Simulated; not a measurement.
# CrAgSe2: the cost of one run

Computed with an electronic-structure code (DFT PBE+U (U_eff = 3.7 eV on Cr 3d), scalar-relativistic, plane waves, PAW, unless a step's input says otherwise).

4 further runs of the same task are left out: 4 set aside as unsound or not needed.

### 1 The structure to begin with

The structure is trigonal, space group R3m (No. 160). The conventional cell has a = 3.839 Å, b = 3.839 Å, c = 21.027 Å, α = 90.00°, β = 90.00°, γ = 120.00°. Cr (site symmetry 3m) has 6 Se at 2.58 to 2.65 Å as nearest neighbours. Ag (site symmetry 3m) is surrounded by 4 Se at 2.55 to 2.79 Å. Se (site symmetry 3m) is surrounded by 1 Ag at 2.55 Å and 3 Cr at 2.58 Å. Se (site symmetry 3m) has 3 Cr at 2.65 Å and 3 Ag at 2.79 Å as nearest neighbours.

Coordinates:

```
CELL_PARAMETERS angstrom
1.91930 1.10811 7.00891
-1.91930 1.10811 7.00891
0.00000 -2.21621 7.00891
ATOMIC_POSITIONS crystal
Cr 0.99532 0.99532 0.99532
Ag 0.14487 0.14487 0.14487
Se 0.26605 0.26605 0.26605
Se 0.73076 0.73076 0.73076
```

An earlier run at PBE+U (U_eff = 3.7 eV on Cr 3d) left this cell at 22.360 Å³/atom and 0.00 GPa (8×8×8 mesh).

### 2 Coarse mesh, to find the state of the open shells

Contents of input.yaml:

```yaml
crystal:
  lattice:
    - [0.0, 2.2162133894, 14.0178289522]
    - [-1.9192970954, -1.1081066947, 14.0178289522]
    - [1.9192970954, -1.1081066947, 14.0178289522]
  atoms:
    - { symbol: Cr, position: [-0.0023401732, -0.0023401732, -0.0023401732], spin: 3.0 }
    - { symbol: Ag, position: [0.072433538, 0.072433538, 0.072433538] }
    - { symbol: Se, position: [0.133024779, 0.133024779, 0.133024779] }
    - { symbol: Se, position: [0.3653818563, 0.3653818563, 0.3653818563] }
    - { symbol: Cr, position: [0.4976598268, 0.4976598268, 0.4976598268], spin: 3.0 }
    - { symbol: Ag, position: [0.572433538, 0.572433538, 0.572433538] }
    - { symbol: Se, position: [0.633024779, 0.633024779, 0.633024779] }
    - { symbol: Se, position: [0.8653818563, 0.8653818563, 0.8653818563] }
basis:
  ecutwfc: 420
  ecutrho_ratio: 4
kpoints:
  mp_grid: { grid: [4, 4, 4] }
hamiltonian:
  xc: pbe
  hubbard: { sites: [{ species: Cr, l: d, u_eff: 3.7 }] }
scf:
  occupations: { method: gaussian, width: 0.05 }
output:
  forces: true
  stress: true
  eigenvalues: true
  populations: true
  hubbard: { sites: [{ species: Cr, l: d }] }
magnetization:
  spin_polarized: true
```

Launch:

```sh
dft run input.yaml --threads 8 --pin off --max-ram 22528MiB --backend cpu --events-out ev --progress --plain --runs-dir out
```

What time and memory should one allow on 8 threads of Intel Xeon 6975P-C (Granite Rapids), shared host?

About 58 s, with a peak of 2.4 GiB.
